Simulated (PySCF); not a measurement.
# Ways to converge the SCF of TeH⁻

The same problem is solved with other solver options, one edit a run.

Method: method and basis as typed in the scripts; program: PySCF 2.14.0.

4 further runs of the same task are left out: 2 for a known fault of the program, 2 that didn't finish.

## (1) Where the work starts

TeH⁻: 2 atoms, charge -1, spin multiplicity 1.

Bond lengths: Te1–H2 1.740 Å.

## (2) The base run

input.py

```python
from pyscf import gto, scf, mp

mol = gto.M(
    atom='Te 0 0 0; H 0 0 1.74',
    basis='def2-svp',
    ecp={'Te': 'def2-svp'},
    charge=-1,
    spin=0,
    verbose=4,
)
mf = scf.RHF(mol)
mf.kernel()
mp.MP2(mf, frozen=4).kernel()
mf.dip_moment()
print('orbital energies (hartree):', mf.mo_energy[..., max(0, mol.nelec[1]-3):mol.nelec[0]+3].round(4))
```

Started as:

```console
$ OMP_NUM_THREADS=1 python input.py
```

Its log is not repeated here.

In short: E(SCF) = -267.597693 Eh, 9 cycles, E(MP2) − E(SCF) = -0.12487 Eh.

The bond length is a typed value, not an optimised one. The dipole of an ion depends on the origin.

## (3) Second-order solver on

Variant 1 changes second-order solver: off → on.

input.py: that of step 2 with these lines changed.

```diff
@@ -11,2 +11,3 @@
 mf = scf.RHF(mol)
+mf = mf.newton()
 mf.kernel()
```

Started as:

```console
$ OMP_NUM_THREADS=1 python input.py
```

Log:

```text
PySCF version 2.14.0

[INPUT] verbose = 4
[INPUT] num. atoms = 2
[INPUT] num. electrons = 26
[INPUT] charge = -1
[INPUT] spin (= nelec alpha-beta = 2S) = 0
[INPUT] symmetry False subgroup None
[INPUT] Mole.unit = angstrom
[INPUT] Symbol           X                Y                Z      unit          X                Y                Z       unit  Magmom
[INPUT]  1 Te     0.000000000000   0.000000000000   0.000000000000 AA    0.000000000000   0.000000000000   0.000000000000 Bohr   0.0
[INPUT]  2 H      0.000000000000   0.000000000000   1.740000000000 AA    0.000000000000   0.000000000000   3.288123456743 Bohr   0.0

nuclear repulsion = 7.29899601268966
number of shells = 13
number of NR pGTOs = 68
number of NR cGTOs = 31
basis = def2-svp
ecp = {'Te': 'def2-svp'}

******** <class 'pyscf.soscf.newton_ah.SecondOrderRHF'> ********
method = SecondOrderRHF
initial guess = minao
damping factor = 0
level_shift factor = 0
DIIS = <class 'pyscf.scf.diis.CDIIS'>
diis_start_cycle = 1
diis_space = 8
diis_damp = 0
SCF conv_tol = 1e-09
SCF conv_tol_grad = None
SCF max_cycles = 50
direct_scf = True
direct_scf_tol = 1e-13
******** <class 'pyscf.scf.hf.RHF'> Newton solver flags ********
SCF tol = 1e-09
conv_tol_grad = None
max. SCF cycles = 50
direct_scf = True
direct_scf_tol = 1e-13
max_cycle_inner = 12
max_stepsize = 0.05
ah_start_tol = 1e+09
ah_level_shift = 0
ah_conv_tol = 1e-12
ah_lindep = 1e-14
ah_start_cycle = 1
ah_max_cycle = 40
ah_grad_trust_region = 2.5
kf_interval = 4
kf_trust_region = 5
canonicalization = True
Set conv_tol_grad to 3.16228e-05
Initial guess from minao.
Initial guess E= -266.57372944947  |g|= 1.9742
macro= 0  E= -267.555846180424  delta_E= -0.982117  |g|= 0.643562  3 KF 15 JK
macro= 1  E= -267.597687758647  delta_E= -0.0418416  |g|= 0.0284244  3 KF 9 JK
macro= 2  E= -267.597692964215  delta_E= -5.20557e-06  |g|= 0.000304555  2 KF 8 JK
macro= 3  E= -267.597692964214  delta_E= 1.13687e-13  |g|= 6.24928e-06  1 KF 2 JK
Canonicalize SCF orbitals
macro X = 4  E=-267.597692964214  |g|= 6.24928e-06  total 10 KF 39 JK
converged SCF energy = -267.597692964214

******** <class 'pyscf.mp.mp2.RMP2'> ********
nocc = 9, nmo = 27
frozen orbitals 4
E(RMP2) = -267.722566799939  E_corr = -0.124873835724102
E(SCS-RMP2) = -267.719047481077  E_corr = -0.121354516862284
E_corr(same-spin) = -0.0328777915461219
E_corr(oppo-spin) = -0.0919960441779803

WARN: System has nonzero charge -1; the dipole moment is origin-dependent.
Location of origin: [0. 0. 0.]

Dipole moment(X, Y, Z, Debye): -0.00000,  0.00000, -0.60660
orbital energies (hartree): [-0.2081 -0.0633 -0.0633  0.3315  0.6129  0.6762]
```

It took 0.7 s on 1 thread of Arm Neoverse V2, shared host.

This run: E(SCF) = -267.597693 Eh (no change), 4 macro-iterations, E(MP2) − E(SCF) = -0.12487 Eh.

## (4) DIIS space 2

Variant 2 changes DIIS space: default → 2.

input.py: that of step 2 with these lines changed.

```diff
@@ -11,2 +11,3 @@
 mf = scf.RHF(mol)
+mf.diis_space = 2
 mf.kernel()
```

Started as:

```console
$ OMP_NUM_THREADS=1 python input.py
```

Log, shortened:

```text
[lines on the frontier levels of each cycle are left out]
[... 20 set-up lines left out, the same as in an earlier log ...]
******** <class 'pyscf.scf.hf.RHF'> ********
method = RHF
[... 5 set-up lines left out, the same as in an earlier log ...]
diis_space = 2
[... 6 set-up lines left out, the same as in an earlier log ...]
Set gradient conv threshold to 3.16228e-05
[... 1 set-up line left out, the same as in an earlier log ...]
init E= -238.926684797657
cycle= 1 E= -266.57372944947  delta_E= -27.6  |g|= 1.97  |ddm|= 6.86
cycle= 2 E= -267.462831017  delta_E= -0.889  |g|= 0.857  |ddm|= 4.86
cycle= 3 E= -267.596937674111  delta_E= -0.134  |g|= 0.0414  |ddm|= 1.17
cycle= 4 E= -267.597624884112  delta_E= -0.000687  |g|= 0.0106  |ddm|= 0.0647
cycle= 5 E= -267.59768806568  delta_E= -6.32e-05  |g|= 0.00281  |ddm|= 0.0219
cycle= 6 E= -267.597692311916  delta_E= -4.25e-06  |g|= 0.00104  |ddm|= 0.00509
cycle= 7 E= -267.597692842793  delta_E= -5.31e-07  |g|= 0.000345  |ddm|= 0.00158
cycle= 8 E= -267.597692945009  delta_E= -1.02e-07  |g|= 0.000142  |ddm|= 0.000778
cycle= 9 E= -267.597692962808  delta_E= -1.78e-08  |g|= 4.3e-05  |ddm|= 0.0004
cycle= 10 E= -267.597692964012  delta_E= -1.2e-09  |g|= 1.74e-05  |ddm|= 0.000108
cycle= 11 E= -267.597692964172  delta_E= -1.6e-10  |g|= 6.4e-06  |ddm|= 3.18e-05
Extra cycle  E= -267.59769296421  delta_E= -3.76e-11  |g|= 2.76e-06  |ddm|= 1.69e-05
converged SCF energy = -267.59769296421

******** <class 'pyscf.mp.mp2.RMP2'> ********
nocc = 9, nmo = 27
frozen orbitals 4
E(RMP2) = -267.722566871446  E_corr = -0.124873907235876
E(SCS-RMP2) = -267.719047542412  E_corr = -0.121354578201978
E_corr(same-spin) = -0.032877819785854
E_corr(oppo-spin) = -0.0919960874500224

WARN: System has nonzero charge -1; the dipole moment is origin-dependent.
Location of origin: [0. 0. 0.]

Dipole moment(X, Y, Z, Debye):  0.00000,  0.00000, -0.60658
orbital energies (hartree): [-0.2081 -0.0633 -0.0633  0.3315  0.6129  0.6762]
```

It took 0.66 s on 1 thread of Arm Neoverse V2, shared host.

Outcome: E(SCF) = -267.597693 Eh (no change), 11 cycles, E(MP2) − E(SCF) = -0.12487 Eh.

## (5) Damping 0.2

Variant 3 changes damping: none → 0.2.

input.py: that of step 2 with these lines changed.

```diff
@@ -11,2 +11,4 @@
 mf = scf.RHF(mol)
+mf.damp = 0.2
+mf.diis_start_cycle = 8
 mf.kernel()
```

Started as:

```console
$ OMP_NUM_THREADS=1 python input.py
```

Log, shortened:

```text
[lines on the frontier levels of each cycle are left out]
[... 23 set-up lines left out, the same as in an earlier log ...]
damping factor = 0.2
[... 2 set-up lines left out, the same as in an earlier log ...]
diis_start_cycle = 8
[... 9 set-up lines left out, the same as in an earlier log ...]
init E= -238.926684797657
cycle= 1 E= -266.57372944947  delta_E= -27.6  |g|= 1.97  |ddm|= 6.86
cycle= 2 E= -267.588243942063  delta_E= -1.01  |g|= 0.295  |ddm|= 3.86
cycle= 3 E= -267.597053560369  delta_E= -0.00881  |g|= 0.0585  |ddm|= 0.197
cycle= 4 E= -267.597578964253  delta_E= -0.000525  |g|= 0.0162  |ddm|= 0.0473
cycle= 5 E= -267.597667373322  delta_E= -8.84e-05  |g|= 0.00593  |ddm|= 0.0165
cycle= 6 E= -267.59768670237  delta_E= -1.93e-05  |g|= 0.00269  |ddm|= 0.00772
cycle= 7 E= -267.597691350852  delta_E= -4.65e-06  |g|= 0.00131  |ddm|= 0.00384
cycle= 8 E= -267.597692709523  delta_E= -1.36e-06  |g|= 0.000497  |ddm|= 0.00251
cycle= 9 E= -267.59769292162  delta_E= -2.12e-07  |g|= 0.000198  |ddm|= 0.00107
cycle= 10 E= -267.597692964056  delta_E= -4.24e-08  |g|= 1.35e-05  |ddm|= 0.000757
cycle= 11 E= -267.597692964217  delta_E= -1.61e-10  |g|= 5.93e-07  |ddm|= 6.29e-05
Extra cycle  E= -267.597692964218  delta_E= -3.41e-13  |g|= 1.71e-07  |ddm|= 1.56e-06
converged SCF energy = -267.597692964218

******** <class 'pyscf.mp.mp2.RMP2'> ********
nocc = 9, nmo = 27
frozen orbitals 4
E(RMP2) = -267.7225667702  E_corr = -0.124873805982699
E(SCS-RMP2) = -267.719047460896  E_corr = -0.121354496678537
E_corr(same-spin) = -0.0328777736546557
E_corr(oppo-spin) = -0.0919960323280432

WARN: System has nonzero charge -1; the dipole moment is origin-dependent.
Location of origin: [0. 0. 0.]

Dipole moment(X, Y, Z, Debye): -0.00000, -0.00000, -0.60660
orbital energies (hartree): [-0.2081 -0.0633 -0.0633  0.3315  0.6129  0.6762]
```

Run time: 0.66 s. Hardware: 1 thread of Arm Neoverse V2, shared host.

Result: E(SCF) = -267.597693 Eh (no change), 11 cycles, E(MP2) − E(SCF) = -0.12487 Eh.

The script also starts DIIS later, which adds to the count of cycles.

## (6) Comparison

| run | E(SCF) (hartree) | from base (eV) | cycles | gap (eV) | after the SCF |
| --- | --- | --- | --- | --- | --- |
| base | -267.597693 | 0 | 9 | 10.74 | MP2 correlation -3.398 eV, core frozen |
| second-order solver on | -267.597693 | 0.0000 | 4 macro | 10.74 | MP2 correlation -3.398 eV, core frozen |
| DIIS space 2 | -267.597693 | 0.0000 | 11 | 10.74 | MP2 correlation -3.398 eV, core frozen |
| damping 0.2 | -267.597693 | 0.0000 | 11 | 10.74 | MP2 correlation -3.398 eV, core frozen |

Wall time on 1 thread of Arm Neoverse V2, shared host, start-up included: base 0.74 s; second-order solver on 0.7 s; DIIS space 2 0.66 s; damping 0.2 0.66 s.

Distance from each run's final energy (log10 hartree) by cycle:

| run | cycle 1 | cycle 2 | cycle 3 | cycle 5 | cycle 8 | cycle 12 |
| --- | --- | --- | --- | --- | --- | --- |
| base | 0.0 | -0.9 | -3.1 | -5.4 | -10.1 | done |
| second-order solver on | -1.4 | -5.3 | < -11 | done | done | done |
| DIIS space 2 | 0.0 | -0.9 | -3.1 | -5.3 | -7.7 | done |
| damping 0.2 | 0.0 | -2.0 | -3.2 | -4.6 | -6.6 | done |

**Reading.** No change of the SCF energy comes from second-order solver on or DIIS space 2 or damping 0.2. 
